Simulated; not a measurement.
# Chromium, beta-Sn type under BLYP: structure, energy and stiffness

What does BLYP give for chromium in the beta-Sn type structure? We relax it, solve it on a dense k-mesh, then scale the cell to 7 volumes from 88 to 112 % of the relaxed one and try a fit of the equation of state. The start is ferromagnetic. The k-meshes are 14×14×10 for the relaxation; 24×24×13 for the dense run; 17×17×9 for the volumes.

Program: an electronic-structure code. Level of theory: DFT BLYP, plane waves (420 eV) with PAW, scalar-relativistic; PAW files made under PBE, frozen cores solved again for the functional. These are calculated values, not measurements.

### 1 Starting point

It takes space group I4_1/amd (No. 141, tetragonal). The conventional cell has a = 4.518 Å, b = 4.518 Å, c = 2.467 Å, α = 90.00°, β = 90.00°, γ = 90.00°. Around Cr (site symmetry -4m2) lie 6 Cr at 2.34 to 2.47 Å.

As a file:

```xyz
2
Lattice="-2.2592 2.2592 1.2335 2.2592 -2.2592 1.2335 2.2592 2.2592 -1.2335" Properties=species:S:1:pos:R:3 pbc="T T T"
Cr    0.0000    0.0000    0.0000
Cr    0.0000    2.2592    0.6168
```

The atoms start with moments of +1.5 ×2 μB.

### 2 Geometry optimisation

Contents of input.yaml:

```yaml
crystal:
  lattice:
    - [-2.2592229202, 2.2592229202, 1.2335357144]
    - [2.2592229202, -2.2592229202, 1.2335357144]
    - [2.2592229202, 2.2592229202, -1.2335357144]
  atoms:
    - { symbol: Cr, position: [0.0, 0.0, 0.0], spin: 1.5 }
    - { symbol: Cr, position: [0.75, 0.25, 0.5], spin: 1.5 }
hamiltonian:
  xc: blyp
  pseudopotentials:
    kind: paw
    paw:
      Cr: "pseudopotentials/Cr.paw"
basis:
  ecutwfc: 420
  fft_grid_basis: typed
kpoints:
  mp_grid: { grid: [14, 14, 10], shift: [0, 0, 0] }
magnetization:
  spin_polarized: true
scf:
  occupations: { method: fermi_dirac, width: 0.05 }
relax:
  max_steps: 60
  f_tol: 0.01
  cell: {}
output:
  write_density: true
  write_potential: true
  elf: true
  volumetric_format: npy
```

The log of the run:

```text
Warning: crystal.symmetry: narrowed to the stabiliser of the k-point mesh — unitary ops 16 → 4; excluded 12 operations that carry a point of the 14×14×10 mesh (shift [0, 0, 0]) off the mesh (the run samples exactly the mesh kpoints.mp_grid names, as under crystal.symmetry.detect: false, and its converged state has the mesh's symmetry, not the crystal's; ε∞, the Born charges and the force constants of a linear response (`dielectric:` by the response, `phonons.method: dfpt`) are averaged over those of the crystal's operations that the state keeps within a tolerance, where `mesh_tensors`, `unaveraged_element` or `gamma_mean_max_change_ev_ang2` stands beside them; a row that `dielectric.field_direction` solves alone is averaged likewise, with nothing beside; a Γ-centred mesh of equal divisions is mapped onto itself by every operation and keeps the whole group, as does a half-shifted one under kpoints.further_shifts: images)
Warning: RAYON_NUM_THREADS=2 ignored (pool sized by the plan → 2); use --threads N
Engine: dft, x86_64-unknown-linux-gnu
Pseudopotentials: kind: paw
Pseudopotential: Cr, paw, valence charge 14, recommended cutoff 420 eV (normal), <dir>
Functional definition: BLYP
  parameter beta = 0.0042
  parameter a = 0.04918
  parameter b = 0.132
  parameter c = 0.2533
  parameter d = 0.349
  exchange = b88_x(beta = beta)
  correlation = lyp_c(a = a, b = b, c = c, d = d)
Crystal: 2 atoms, lattice volume = 25.184 Å³
Basis set: ecut = 420 eV, 501 PW (Γ), exchange–correlation on 48×48×48 points (8 copies of the dense FFT grid, shifted against one another)
Bands: 20, of which v1, the nominal top of the filled ones, is band 14 counted from 1 (13 counted from 0)
Symmetry: 4 space group operations
k-points: 534 of 1960
Non-local potential: Cr, projectors of the file, l = 0: 3, l = 1: 2, l = 2: 3, l = 3: 1
PAW form: soft (Blöchl's): semilocal exchange-correlation on the pseudo side does not see the compensation charge
PAW frozen core: Cr, regenerated for the run's functional, and the local potential with it (the file was generated under x = pbe(κ = 0.804, μ = 0.2195149727645171), c = pbe(β = 0.06672455060314922))
PAW one-centre angular grid: Cr, 590 points (default); XC on 64 Gauss nodes
Initial density: superposition of atomic densities (chi_scale 0.1, normalization cell)
Starting moments: Σ|m| = 3 μB on 2 of 2 sites
Initial wavefunctions: pseudopotential atomic-orbital guess
Functional: x = b88, c = lyp
SCF iter   1: F=—  HF=-6770.386306 eV  |F-HF|=—  |Δ(HF+E_count)|=         —  Δρ=1.24e-1 (↑1.24e-1 ↓6.06e-2)  dr2=6.36e0  dr2_m=4.41e-1  M=1.754 μB ∫|m|=1.756 μB  β_m=0.30  ethr=3.10e-3  ⟨swp⟩=3.4  Hψ=75819  notcnv=0
Mixer restart at iter 1: flushing history
preconditioner: auto → none  [metal: Δε(μ)=0.001 eV  Ē_g=5.273 eV  σ=0.050 eV  W_gap=0.01  n_scr=4 (ndim 8)  ℏωp=25.6 eV  f_vac=0.000  D(μ)=2.62/eV (n_scr^D=36)  sad-step TF]
SCF iter   2: F=—  HF=-6768.183418 eV  |F-HF|=—  |Δ(HF+E_count)|=    2.20e0  Δρ=7.25e-2 (↑7.25e-2 ↓3.47e-2)  dr2=1.91e0  dr2_m=2.34e-1  M=1.665 μB ∫|m|=1.669 μB  β_m=0.47  ethr=3.10e-3  ⟨swp⟩=2.5  Hψ=47334  notcnv=0  defer=592
SCF iter   3: F=—  HF=-6767.624517 eV  |F-HF|=—  |Δ(HF+E_count)|=   5.59e-1  Δρ=2.31e-2 (↑2.21e-2 ↓2.31e-2)  dr2=4.05e-2  dr2_m=9.17e-2  M=1.350 μB ∫|m|=1.362 μB  β_m=0.73  ethr=3.10e-3  ⟨swp⟩=3.1  Hψ=42160  notcnv=0  defer=592
SCF iter   4: F=—  HF=-6767.984680 eV  |F-HF|=—  |Δ(HF+E_count)|=         —  Δρ=4.28e-2 (↑4.28e-2 ↓3.64e-2)  dr2=8.53e-3  dr2_m=3.61e-1  M=0.311 μB ∫|m|=0.342 μB  β_m=0.73  ethr=1.45e-4  ⟨swp⟩=2.4  Hψ=49368  notcnv=0  defer=355
Mixer restart at iter 4: flushing history
SCF iter   5: F=—  HF=-6767.948353 eV  |F-HF|=—  |Δ(HF+E_count)|=   3.63e-2  Δρ=2.29e-2 (↑1.33e-2 ↓2.29e-2)  dr2=2.18e-2  dr2_m=7.40e-2  M=0.172 μB ∫|m|=0.190 μB  β_m=0.87  ethr=3.05e-5  ⟨swp⟩=2.2  Hψ=42959  notcnv=0  defer=355
SCF iter   6: F=—  HF=-6768.017366 eV  |F-HF|=—  |Δ(HF+E_count)|=   6.90e-2  Δρ=2.08e-2 (↑2.08e-2 ↓1.38e-2)  dr2=2.15e-1  dr2_m=3.39e-3  M=0.038 μB ∫|m|=0.045 μB  β_m=0.62  ethr=3.05e-5  ⟨swp⟩=3.0  Hψ=51328  notcnv=0  defer=231
SCF iter   7: F=—  HF=-6767.934878 eV  |F-HF|=—  |Δ(HF+E_count)|=   8.25e-2  Δρ=1.23e-3 (↑1.23e-3 ↓9.71e-4)  dr2=4.06e-5  dr2_m=2.74e-4  M=0.020 μB ∫|m|=0.025 μB  β_m=0.81  ethr=3.05e-5  ⟨swp⟩=2.4  Hψ=50837  notcnv=0  defer=123
SCF iter   8: F=—  HF=-6767.934973 eV  |F-HF|=—  |Δ(HF+E_count)|=   9.43e-5  Δρ=1.43e-4 (↑1.08e-4 ↓1.43e-4)  dr2=3.76e-7  dr2_m=3.52e-6  M=0.002 μB ∫|m|=0.003 μB  β_m=0.90  ethr=1.45e-7  ⟨swp⟩=2.1  Hψ=38961  notcnv=0  defer=114
SCF iter   9: F=—  HF=-6767.934976 eV  |F-HF|=—  |Δ(HF+E_count)|=   3.05e-6  Δρ=3.39e-5 (↑3.39e-5 ↓1.72e-5)  dr2=2.82e-7  dr2_m=9.56e-8  M=0.000 μB ∫|m|=0.000 μB  β_m=0.92  ethr=1.34e-9  ⟨swp⟩=2.4  Hψ=38167  notcnv=0  defer=114
SCF iter  10: F=—  HF=-6767.934976 eV  |F-HF|=—  |Δ(HF+E_count)|=   4.26e-8  Δρ=1.02e-5 (↑1.02e-5 ↓9.15e-6)  dr2=1.42e-7  dr2_m=4.55e-9  M=0.000 μB ∫|m|=0.000 μB  β_m=0.80  ethr=1.01e-9  ⟨swp⟩=2.4  Hψ=35706  notcnv=0  defer=114
SCF iter  11: F=—  HF=-6767.934976 eV  |F-HF|=—  |Δ(HF+E_count)|=   4.63e-8  Δρ=2.58e-6 (↑2.58e-6 ↓2.31e-6)  dr2=4.52e-9  dr2_m=7.91e-10  M=0.000 μB ∫|m|=0.000 μB  β_m=0.75  ethr=5.06e-10  ⟨swp⟩=2.0  Hψ=27927  notcnv=0  defer=114
SCF iter  12: F=—  HF=-6767.934976 eV  |F-HF|=—  |Δ(HF+E_count)|=   1.09e-9  Δρ=7.85e-7 (↑7.85e-7 ↓6.59e-7)  dr2=2.28e-11  dr2_m=1.13e-10  M=0.000 μB ∫|m|=0.000 μB  β_m=0.84  ethr=1.62e-11  ⟨swp⟩=2.0  Hψ=27859  notcnv=0  defer=114
SCF iter  13: F=-6767.934976 eV  HF=-6767.934976 eV  |F-HF|=1.82e-12  |Δ(HF+E_count)|=  1.10e-10  Δρ=1.11e-7 (↑1.11e-7 ↓9.24e-8)  dr2=1.52e-12  dr2_m=1.49e-12  M=0.000 μB ∫|m|=0.000 μB  ethr=1.00e-12  ⟨swp⟩=3.8  Hψ=83571  notcnv=0
WARN: the starting moments were not kept: the SCF closed with an absolute magnetisation of 2.0e-6 μB, where they sum to 3 μB in size (2 sites). That is at most 0.1 of that sum. Measured as dr2_m measures the in/out step, that magnetisation stands 1.0e-12 eV from none, at or under the dr2_threshold of 1.0e-7 eV: it is no larger than a step whose dr2_m would equal this threshold. The system may hold no moment; this SCF shows only that its start led to no more than that. To try another start: raise the starting moments (crystal.atoms[].spin, magnetization.per_species, magnetization.initial_magnetization, or on a non-collinear deck that types none of these the spinor_matrix: blocks that start its atoms; where the total moment is fixed, keep their sum and leave initial_magnetization as it is; typed ones take the place of any that the run laid by itself, positive ones on a crystal's lanthanoids without a Hubbard term where scf.initial_density.shell_occupations: [] is typed) or, if the notice of its spin-set hold's release reads "site moments contracting" or "site moments show no strong build", lengthen the hold (scf.mixing.spin_hold: { on: { confirm: 4 } }). Each may lead to a state that holds a moment. A second SCF, from the converged charge density, with the starting moments and any scf.initial_density.shell_occupations laid on it anew, would have followed, and was not run: the deck does not ask for one (magnetization.retry_lost_moments is false, the default). To let it run, set magnetization.retry_lost_moments: true and run the deck again, where that key's refused combinations let it; where memory then withholds it, that run's warning says so.
SCF 1 converged in 13 iterations: F = -6767.934976 eV  dr2 = 1.52e-12
relax step   1: F+E_penalty+E_count = -6767.93497564 eV  Δ(F+E_penalty+E_count) = +0.000e0 eV  max|allowed force component| = 5.328e-4 eV/Å  Δτ_max = 0.0000 Å  P = +2.920 GPa  Ω = 25.184 Å³  (13 SCF iters, accepted)
[... from here on, the SCF cycles and remarks between the steps are left out ...]
relax step   2: F+E_penalty+E_count = -6767.93854158 eV  Δ(F+E_penalty+E_count) = -3.566e-3 eV  max|allowed force component| = 1.719e-4 eV/Å  Δτ_max = 0.0001 Å  P = +0.818 GPa  Ω = 25.453 Å³  energy of the carried Pulay correction = -1.348e-4 eV  (8 SCF iters, dr2 threshold 2.00e-7 eV, accepted)
relax step   3: F+E_penalty+E_count = -6767.93948288 eV  Δ(F+E_penalty+E_count) = -9.413e-4 eV  max|allowed force component| = 4.671e-4 eV/Å  Δτ_max = 0.0002 Å  P = -0.152 GPa  Ω = 25.581 Å³  energy of the carried Pulay correction = -2.007e-4 eV  (8 SCF iters, dr2 threshold 2.00e-7 eV, accepted)
relax step   4: F+E_penalty+E_count = -6767.93998076 eV  Δ(F+E_penalty+E_count) = -4.979e-4 eV  max|allowed force component| = 5.061e-4 eV/Å  Δτ_max = 0.0002 Å  P = -0.352 GPa  Ω = 25.607 Å³  energy of the carried Pulay correction = -2.168e-4 eV  (7 SCF iters, dr2 threshold 2.00e-7 eV, accepted)
relax step   5: F+E_penalty+E_count = -6767.95900755 eV  Δ(F+E_penalty+E_count) = -1.903e-2 eV  max|allowed force component| = 2.446e-3 eV/Å  Δτ_max = 0.0016 Å  P = -1.626 GPa  Ω = 25.769 Å³  energy of the carried Pulay correction = -3.277e-4 eV  (9 SCF iters, dr2 threshold 2.00e-7 eV, accepted)
relax step   6: F+E_penalty+E_count = -6768.06618683 eV  Δ(F+E_penalty+E_count) = -1.072e-1 eV  max|allowed force component| = 2.524e-3 eV/Å  Δτ_max = 0.0009 Å  P = -2.084 GPa  Ω = 25.649 Å³  energy of the carried Pulay correction = -2.872e-4 eV  (9 SCF iters, dr2 threshold 2.00e-7 eV, accepted)
relax step   7: F+E_penalty+E_count = -6768.29400877 eV  Δ(F+E_penalty+E_count) = -2.278e-1 eV  max|allowed force component| = 2.960e-3 eV/Å  Δτ_max = 0.0006 Å  P = -2.523 GPa  Ω = 25.263 Å³  energy of the carried Pulay correction = -1.057e-4 eV  (10 SCF iters, dr2 threshold 2.00e-7 eV, accepted)
relax step   8: F+E_penalty+E_count = -6768.52576481 eV  Δ(F+E_penalty+E_count) = -2.318e-1 eV  max|allowed force component| = 6.344e-3 eV/Å  Δτ_max = 0.0001 Å  P = -1.602 GPa  Ω = 24.716 Å³  energy of the carried Pulay correction = +1.801e-4 eV  (10 SCF iters, dr2 threshold 2.00e-7 eV, accepted)
relax step   9: F+E_penalty+E_count = -6768.68783336 eV  Δ(F+E_penalty+E_count) = -1.621e-1 eV  max|allowed force component| = 8.301e-3 eV/Å  Δτ_max = 0.0009 Å  P = +1.166 GPa  Ω = 24.041 Å³  energy of the carried Pulay correction = +5.366e-4 eV  (9 SCF iters, dr2 threshold 2.00e-7 eV, accepted)
relax step  10: F+E_penalty+E_count = -6768.72076524 eV  Δ(F+E_penalty+E_count) = -3.293e-2 eV  max|allowed force component| = 4.513e-3 eV/Å  Δτ_max = 0.0024 Å  P = -0.285 GPa  Ω = 23.957 Å³  energy of the carried Pulay correction = +5.829e-4 eV  (8 SCF iters, dr2 threshold 2.00e-7 eV, accepted)
relax step  11: F+E_penalty+E_count = -6768.72117277 eV  Δ(F+E_penalty+E_count) = -4.075e-4 eV  max|allowed force component| = 6.055e-4 eV/Å  Δτ_max = 0.0004 Å  P = +0.153 GPa  Ω = 23.956 Å³  energy of the carried Pulay correction = +5.903e-4 eV  (7 SCF iters, dr2 threshold 2.00e-7 eV, accepted)
relax step  12: F+E_penalty+E_count = -6768.72140384 eV  Δ(F+E_penalty+E_count) = -2.311e-4 eV  max|allowed force component| = 1.351e-4 eV/Å  Δτ_max = 0.0001 Å  P = +0.065 GPa  Ω = 23.943 Å³  energy of the carried Pulay correction = +5.944e-4 eV  (6 SCF iters, dr2 threshold 2.00e-7 eV, accepted)
relax step  13: F+E_penalty+E_count = -6768.72140263 eV  Δ(F+E_penalty+E_count) = +1.214e-6 eV  max|allowed force component| = 1.187e-4 eV/Å  Δτ_max = 0.0001 Å  P = -0.010 GPa  Ω = 23.951 Å³  energy of the carried Pulay correction = +5.904e-4 eV  (5 SCF iters, dr2 threshold 2.70e-8 eV, accepted)
relax step  14: F+E_penalty+E_count = -6768.79824701 eV  Δ(F+E_penalty+E_count) = -7.684e-2 eV  max|allowed force component| = 1.499e-4 eV/Å  Δτ_max = 0.0000 Å  P = +4.193 GPa  Ω = 23.951 Å³  stress off target by 1.12e1 GPa  SCF on the basis re-selected at this cell (its energy is not comparable with the rows above)  (10 SCF iters)
relax step  15: F+E_penalty+E_count = -6768.82243607 eV  Δ(F+E_penalty+E_count) = -2.419e-2 eV  max|allowed force component| = 1.220e-3 eV/Å  Δτ_max = 0.0002 Å  P = +1.064 GPa  Ω = 24.220 Å³  energy of the carried Pulay correction = -1.379e-4 eV  (9 SCF iters, dr2 threshold 2.00e-7 eV, accepted)
relax step  16: F+E_penalty+E_count = -6768.82534184 eV  Δ(F+E_penalty+E_count) = -2.906e-3 eV  max|allowed force component| = 6.978e-4 eV/Å  Δτ_max = 0.0002 Å  P = +0.023 GPa  Ω = 24.313 Å³  energy of the carried Pulay correction = -1.823e-4 eV  (7 SCF iters, dr2 threshold 2.00e-7 eV, accepted)
relax step  17: F+E_penalty+E_count = -6768.82542062 eV  Δ(F+E_penalty+E_count) = -7.878e-5 eV  max|allowed force component| = 1.068e-4 eV/Å  Δτ_max = 0.0002 Å  P = +0.022 GPa  Ω = 24.310 Å³  energy of the carried Pulay correction = -1.798e-4 eV  (6 SCF iters, dr2 threshold 2.00e-7 eV, accepted)
relax step  18: F+E_penalty+E_count = -6768.82595004 eV  Δ(F+E_penalty+E_count) = -5.294e-4 eV  max|allowed force component| = 9.771e-5 eV/Å  Δτ_max = 0.0000 Å  P = +0.090 GPa  Ω = 24.310 Å³  stress off target by 2.17e-1 GPa  SCF on the basis re-selected at this cell (its energy is not comparable with the rows above)  (8 SCF iters)
relax step  19: F+E_penalty+E_count = -6768.82595357 eV  Δ(F+E_penalty+E_count) = -3.525e-6 eV  max|allowed force component| = 4.883e-5 eV/Å  Δτ_max = 0.0000 Å  P = -0.010 GPa  Ω = 24.320 Å³  energy of the carried Pulay correction = -6.455e-6 eV  (6 SCF iters, dr2 threshold 1.18e-7 eV, accepted)
relax step  20: F+E_penalty+E_count = -6768.82595671 eV  Δ(F+E_penalty+E_count) = -3.147e-6 eV  max|allowed force component| = 3.283e-6 eV/Å  Δτ_max = 0.0000 Å  P = +0.005 GPa  Ω = 24.319 Å³  energy of the carried Pulay correction = -5.022e-6 eV  (5 SCF iters, accepted)
relax step  21: F+E_penalty+E_count = -6768.82596023 eV  Δ(F+E_penalty+E_count) = -3.515e-6 eV  max|allowed force component| = 6.106e-6 eV/Å  Δτ_max = 0.0000 Å  P = +0.005 GPa  Ω = 24.319 Å³  stress off target by 8.23e-3 GPa  SCF on the basis re-selected at this cell (its energy is not comparable with the rows above)  (5 SCF iters)
basis re-selected at this cell: Δ(F+E_penalty+E_count) = -3.515e-6 eV, ΔP = +0.000 GPa vs the last step (what re-selecting the basis moved, of the pressure what is left beyond the Pulay correction that the steps carried, after the strain that the cell walked since its last selection, with what the two solves' SCF thresholds leave and, on support functions, any second-order correction that the steps lacked; it is no measure of the basis error at this ecutwfc). This SCF's stress stands 8.23e-3 GPa from its target on what of the cell is left free (relax.cell.stress_tol is 5.00e-2 GPa) and its largest allowed force component is 6.11e-6 eV/Å (relax.f_tol is 1.00e-2 eV/Å): within both
SCF converged after 5 iterations
Magnetization: 0.0000 μB (14.0000 up, 14.0000 down)
Absolute magnetization: 0.0000 μB (∫|ρ↑−ρ↓|, with the PAW one-centre terms)
Spin contamination: 0.0000 ħ² per cell (⟨S²⟩ above its minimum at these occupations)
Per-site moments (μB) at R_I (Å): [(1.2404318858348292e-8, 0.9946446756413019), (1.240431894418191e-8, 0.9946446756413019)]
Free energy (F): -6768.825960 eV
Harris-Foulkes:  -6768.825960 eV  (|F-HF|=2.73e-12)
Internal energy: -6768.811750 eV  (E = F + TS)
E sigma→0 (E₀):  -6768.818855 eV
Entropy (-TS):   -0.014210 eV (-7.105 meV/atom)
Fermi energy:    18.639119 eV
--- Per-component energies (eV) ---
  E_band       = -302.853542
  E_kinetic    = 687.110755
  E_local      = -2468.091397  (includes V_loc(G=0)·N_el)
  E_nonlocal   = 158.291531
  E_hartree    = 1075.037113
  E_xc         = -275.853995
  E_vxc        = -351.021335  (∫ρ·V_xc dr)
  E_paw        = -2408.953829  (= ΣΔE_a)
  E_vpaw       = -479.217984  (= ΣTr[D̂ρ^β])
  E_aug_tail   = 0.000792  (compensation charges beyond the density's cutoff)
  E_ewald      = -3536.382301
  E_core_change = 0.029581  (= ΣΔE_core)
  E_smearing   = -0.014210  (= −TS)
  E_closure    = 0.000000  (closes the sum)
  Σ components = -6768.825960   (vs F -6768.825960, Δ=0.00e0)
--- Forces (eV/Å), atoms counted from 1 ---
  atom   1  Cr    -0.00000611     0.00000611     0.00000000
  atom   2  Cr     0.00000611    -0.00000611     0.00000000
  max |Σ_I F_I| component: 0.00e0 eV/Å
--- Stress (GPa, compression-positive) ---
        0.003764       0.002795       0.000787
        0.002795       0.003764       0.000787
        0.000787       0.000787       0.007493
  P = ⅓ Tr σ = 0.0050 GPa (0.050 kbar)
--- Band table (eV; the first three rows and the last of 1068) ---
  k-point 0 ↑: bands = ["-52.8879", "-52.6801", "-24.6465", "-24.1508", "-23.9014", "-23.7997", "-23.7952", "-23.7187", "11.2899", "14.7330", "16.8979", "17.0981", "17.7834", "19.1195", "19.3861", "19.3908", "20.1161", "20.1499", "20.2907", "21.1452"]
  k-point 1 ↑: bands = ["-52.8829", "-52.6852", "-24.6246", "-24.1459", "-23.9113", "-23.7958", "-23.7941", "-23.7423", "11.3984", "14.7328", "16.8995", "17.0823", "17.8290", "18.9981", "19.3955", "19.4534", "19.9750", "20.0531", "20.1784", "21.1120"]
  k-point 2 ↑: bands = ["-52.8683", "-52.7002", "-24.5607", "-24.1316", "-23.9365", "-23.8104", "-23.7912", "-23.7882", "11.7171", "14.7025", "16.9169", "17.0453", "17.9646", "18.7287", "19.1039", "19.5524", "19.5611", "19.8657", "20.2592", "21.0281"]
  k-point 533 ↓: bands = ["-52.7389", "-52.7389", "-24.6054", "-24.6054", "-23.8959", "-23.8959", "-23.8434", "-23.8434", "14.6849", "14.6849", "16.2831", "16.2831", "19.3939", "19.3939", "19.9349", "19.9349", "20.7068", "20.7068", "21.0050", "21.0050"]
--- Relaxed structure (18 steps of the walk, 18 accepted, 3 SCFs on fresh bases) ---
  F+E_penalty+E_count = -6768.82596023 eV   max|allowed force component| = 6.106e-6 eV/Å   (the final SCF, on the basis selected at the relaxed cell)
  cell:  # Å, volume = 24.3186 Å³
    - [-1.7643137138011082, 1.7642005621111518, 1.2056299072133452]
    - [1.7642005621111518, -1.7643137138011082, 1.2056299072133452]
    - [2.8583209979673607, 2.8583209979673607, -1.2058371447407428]
  atoms:
    - { symbol: Cr, position: [-3.4096227836105004e-6, 3.4096227836105004e-6, 1.408974348649264e-28] }
    - { symbol: Cr, position: [0.7500034096227837, 0.2499965903772164, 0.5] }
```

It took 2.7 min on 2 threads of AMD EPYC 9R45 (Zen 5), shared host; peak memory 0.76 GiB.

Relaxation path:

```tsv
step	energy change (meV/atom)	largest force (eV/Å)	pressure (GPa)	volume (Å³/atom)
1	0.00	0.0005	2.92	12.592
2	-1.78	0.0002	0.82	12.727
3	-2.25	0.0005	-0.15	12.790
4	-2.50	0.0005	-0.35	12.803
5	-12.02	0.0024	-1.63	12.884
6	-65.61	0.0025	-2.08	12.824
7	-179.52	0.0030	-2.52	12.631
8	-295.39	0.0063	-1.60	12.358
9	-376.43	0.0083	1.17	12.020
10	-392.89	0.0045	-0.28	11.979
11	-393.10	0.0006	0.15	11.978
12	-393.21	0.0001	0.06	11.972
13	-393.21	0.0001	-0.01	11.975
14	-431.64	0.0001	4.19	11.975
15	-443.73	0.0012	1.06	12.110
16	-445.18	0.0007	0.02	12.157
17	-445.22	0.0001	0.02	12.155
18	-445.49	0.0001	0.09	12.155
19	-445.49	0.0000	-0.01	12.160
20	-445.49	0.0000	0.00	12.159
21	-445.49	0.0000	0.01	12.159
```

Steps that repeat a cell are solved on a basis chosen anew, so their changes of energy are no gain of the relaxation.

The cell of the run, before and after:

|  | before | after | change |
| --- | --- | --- | --- |
| a (Å) | 3.425 | 2.771 | -19.1 % |
| b (Å) | 3.425 | 2.771 | -19.1 % |
| c (Å) | 3.425 | 4.218 | +23.2 % |
| α (°) | 97.45 | 97.15 | -0.3 % |
| β (°) | 97.45 | 97.15 | -0.3 % |
| γ (°) | 137.78 | 128.42 | -6.8 % |
| volume (Å³/atom) | 12.592 | 12.159 | -3.4 % |
| shortest distance (Å) | 2.342 | 2.411 | +3.0 % |
| space group (spins left aside) | I4_1/amd | Fddd | changed |

(Part 1 of 3 ends here.)
